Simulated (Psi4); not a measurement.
# [BF4]− (tetrafluoroborate) at SVWN5/aug-cc-pVDZ

Aim: the energy change on altering one bond length of [BF4]− (tetrafluoroborate) at SVWN5/aug-cc-pVDZ, from 2 runs. 

Program for the calculation: Psi4 1.11.

5 further runs of the same task are left out: 4 that didn't finish, 1 set aside as unsound or not needed. Runs told in other sessions of the task aren't counted.

### Step 1. Starting point

[BF4]− has 5 atoms, charge -1, and is taken as a singlet. As SMILES, `F[B-](F)(F)F`. Geometry: relaxed at PBE0-D4/def2-TZVPD.

Bond lengths: F1–B2 1.406 Å, B2–F3 1.406 Å, B2–F4 1.406 Å, B2–F5 1.406 Å. Angles: F1–B2–F3 109.5°, F1–B2–F4 109.5°, F1–B2–F5 109.5°, F3–B2–F4 109.5°, F3–B2–F5 109.5°, F4–B2–F5 109.5°.

### Step 2. Energy and gradient at SVWN5/aug-cc-pVDZ

Input file calc.in:

```
memory 2.2 GB

molecule geom {
  -1 1
  F     -0.057100    -0.040200     1.404000
  B      0.000000     0.000000     0.000100
  F      0.948900    -0.931000    -0.457200
  F     -1.262500    -0.319100    -0.529700
  F      0.370700     1.290300    -0.417200
  units angstrom
  symmetry c1
  no_reorient
  no_com
}

set globals {
  basis                aug-cc-pVDZ
  puream               true
  e_convergence        1e-09
  d_convergence        1e-08
  scf_type             pk
  dft_radial_points    99
  dft_spherical_points 590
}

e, wfn = gradient("scf", dft_functional={"name": "SVWN5", "x_functionals": {"LDA_X": {}}, "c_functionals": {"LDA_C_VWN": {}}}, return_wfn=True)
oeprop(wfn, "LOWDIN_CHARGES", "MULLIKEN_CHARGES", "MAYER_INDICES", title="SCF")
```

Started as:

```sh
$ psi4 -n 1 calc.in calc.out
```

calc.out:

```text
[...]
  Running in c1 symmetry.
[...]
  Nuclear repulsion =  179.786669064899513
[...]
  Multiplicity = 1
[...]
  Nalpha       = 21
  Nbeta        = 21
[...]
    Number of basis functions: 115
[...]
   @RKS iter   1:  -421.57445653410855   -5.15692e-01   6.75344e-03 DIIS/ADIIS
[...]
   @RKS iter   9:  -421.79205491724787   -6.65068e-12   1.77171e-09 DIIS
[...]
    Orbital Energies [Eh]
    ---------------------
    Doubly Occupied:
       1A    -23.870524     2A    -23.870472     3A    -23.870446
       4A    -23.870444     5A     -6.319260     6A     -0.896598
       7A     -0.841106     8A     -0.841043     9A     -0.841034
      10A     -0.301244    11A     -0.248971    12A     -0.248947
      13A     -0.248944    14A     -0.159979    15A     -0.159977
      16A     -0.142366    17A     -0.142356    18A     -0.142355
      19A     -0.106087    20A     -0.106086    21A     -0.106065
[...]
  @RKS Final Energy:  -421.79205491724787
   => Energetics <=
    Nuclear Repulsion Energy =            179.7866690648995132
    One-Electron Energy =                -958.9146632722579398
    Two-Electron Energy =                 400.7195063359291680
    DFT Exchange-Correlation Energy =     -43.3835670458186655
    Empirical Dispersion Energy =           0.0000000000000000
    VV10 Nonlocal Energy =                  0.0000000000000000
    Total Energy =                       -421.7920549172478673
[...]
 Multipole Moments:
 ------------------------------------------------------------------------------------
     Multipole            Electronic (a.u.)      Nuclear  (a.u.)        Total (a.u.)
 ------------------------------------------------------------------------------------
 L = 1.  Multiply by 2.5417464519 to convert [e a0] to [Debye]
 Dipole X            :          0.0000248           -0.0000000            0.0000248
 Dipole Y            :         -0.0000489            0.0000000           -0.0000489
 Dipole Z            :          0.0012749           -0.0007559            0.0005190
 Magnitude           :                                                    0.0005219
[...]
  -Total Gradient:
     Atom            X                  Y                   Z
    ------   -----------------  -----------------  -----------------
       1        0.000192795497     0.000128202821    -0.004606633545
       2        0.000005674943    -0.000011491257     0.000102104553
       3       -0.003092723267     0.003048128799     0.001496480236
       4        0.004104101262     0.001042432670     0.001712547536
       5       -0.001199803396    -0.004190557495     0.001344564148
[...]
  Mulliken Charges: (a.u.)
   Center  Symbol    Alpha    Beta     Spin     Total
       1     F     4.72032  4.72032  0.00000 -0.44064
       2     B     2.11838  2.11838  0.00000  0.76323
       3     F     4.72042  4.72042  0.00000 -0.44083
       4     F     4.72044  4.72044  0.00000 -0.44088
       5     F     4.72044  4.72044  0.00000 -0.44088
   Total alpha = 21.00000, Total beta = 21.00000, Total charge = -1.00000
  Lowdin Charges: (a.u.)
   Center  Symbol    Alpha    Beta     Spin     Total
       1     F     4.52431  4.52431  0.00000 -0.04861
[...]
```

Run time: 31 s. Hardware: 1 thread of Intel Xeon Platinum 8259CL at 2.50GHz (Skylake/Cascade Lake), shared host; peak memory 0.78 GiB.

### Step 3. The distorted shape, same level

Input file bf4.dat:

```
memory 2200 MB

molecule {
  -1 1
  F     -0.085652    -0.060301     2.105996
  B      0.000000     0.000000     0.000100
  F      0.948900    -0.931000    -0.457200
  F     -1.262500    -0.319100    -0.529700
  F      0.370700     1.290300    -0.417200
  symmetry c1
}

set {
  basis                aug-cc-pVDZ
  reference            rks
  puream               true
  e_convergence        1e-09
  d_convergence        1e-08
  scf_type             pk
  dft_radial_points    99
  dft_spherical_points 590
}

e_tot, wfn = gradient("scf", dft_functional={"name": "SVWN5", "x_functionals": {"LDA_X": {}}, "c_functionals": {"LDA_C_VWN": {}}}, return_wfn=True)
oeprop(wfn, "LOWDIN_CHARGES", "WIBERG_LOWDIN_INDICES", "MAYER_INDICES")
```

Started as:

```sh
$ psi4 -i bf4.dat -o bf4.out -n 1
```

bf4.out:

```text
[...]
  Running in c1 symmetry.
[...]
  Nuclear repulsion =  162.495189860720927
[...]
  Multiplicity = 1
[...]
  Nalpha       = 21
  Nbeta        = 21
[...]
    Number of basis functions: 115
[...]
   @RKS iter   1:  -421.50656956308410   -7.32665e-01   6.68477e-03 ADIIS/DIIS
[...]
   @RKS iter  12:  -421.71610618748917   -2.84217e-12   2.13518e-09 DIIS
[...]
    Orbital Energies [Eh]
    ---------------------
    Doubly Occupied:
       1A    -23.923254     2A    -23.923221     3A    -23.923216
       4A    -23.817494     5A     -6.396099     6A     -0.931335
       7A     -0.888236     8A     -0.888226     9A     -0.737690
      10A     -0.337672    11A     -0.284627    12A     -0.284623
      13A     -0.242816    14A     -0.197158    15A     -0.197156
      16A     -0.169023    17A     -0.169019    18A     -0.150533
      19A     -0.100090    20A     -0.065082    21A     -0.065081
[...]
  @RKS Final Energy:  -421.71610618748917
   => Energetics <=
    Nuclear Repulsion Energy =            162.4951898607209273
    One-Electron Energy =                -923.5956718747532932
    Two-Electron Energy =                 382.5766302756006780
    DFT Exchange-Correlation Energy =     -43.1922544490574509
    Empirical Dispersion Energy =           0.0000000000000000
    VV10 Nonlocal Energy =                  0.0000000000000000
    Total Energy =                       -421.7161061874891743
[...]
 Multipole Moments:
 ------------------------------------------------------------------------------------
     Multipole            Electronic (a.u.)      Nuclear  (a.u.)        Total (a.u.)
 ------------------------------------------------------------------------------------
 L = 1.  Multiply by 2.5417464519 to convert [e a0] to [Debye]
 Dipole X            :          0.0546546           -0.0025375            0.0521171
 Dipole Y            :          0.0384015           -0.0017864            0.0366151
 Dipole Z            :         -1.3425455            0.0623444           -1.2802011
 Magnitude           :                                                    1.2817845
[...]
  -Total Gradient:
     Atom            X                  Y                   Z
    ------   -----------------  -----------------  -----------------
       1       -0.002497447564    -0.001759645041     0.061417625868
       2       -0.000321795832    -0.000242173972     0.008160266871
       3        0.012036307155    -0.010581985918    -0.023068083076
       4       -0.014315073317    -0.003304953538    -0.023926496921
       5        0.005132141834     0.015893172642    -0.022575842460
[...]
```

Wall time 35 s (1 thread of Intel Xeon Platinum 8259CL at 2.50GHz (Skylake/Cascade Lake), shared host); peak memory 0.77 GiB.

### Step 4. Outcome

At SVWN5/aug-cc-pVDZ:

```
                                                              quantity          value
                                             first shape: total energy  -421.79205 Eh
                                              first shape: HOMO energy       -2.89 eV
                                              first shape: LUMO energy        4.11 eV
    first shape: HOMO–LUMO gap (to an unbound level, set by the basis)        6.99 eV
                                 first shape: largest force on an atom     0.237 eV/Å
                                         distorted shape: total energy  -421.71611 Eh
                                          distorted shape: HOMO energy       -1.77 eV
                                          distorted shape: LUMO energy        3.38 eV
distorted shape: HOMO–LUMO gap (to an unbound level, set by the basis)        5.15 eV
                             distorted shape: largest force on an atom     3.162 eV/Å
     energy change with the F1–B2 bond stretched from 1.406 to 2.108 Å       2.067 eV
```

With the F1–B2 bond stretched from 1.406 to 2.108 Å the energy rises by 2.07 eV (48 kcal/mol). The first shape isn't relaxed at this level, so the change isn't measured from a minimum. Mulliken charges (first shape) run from -0.44 on F4 to +0.76 on B2; in a basis this large or diffuse they mean little.
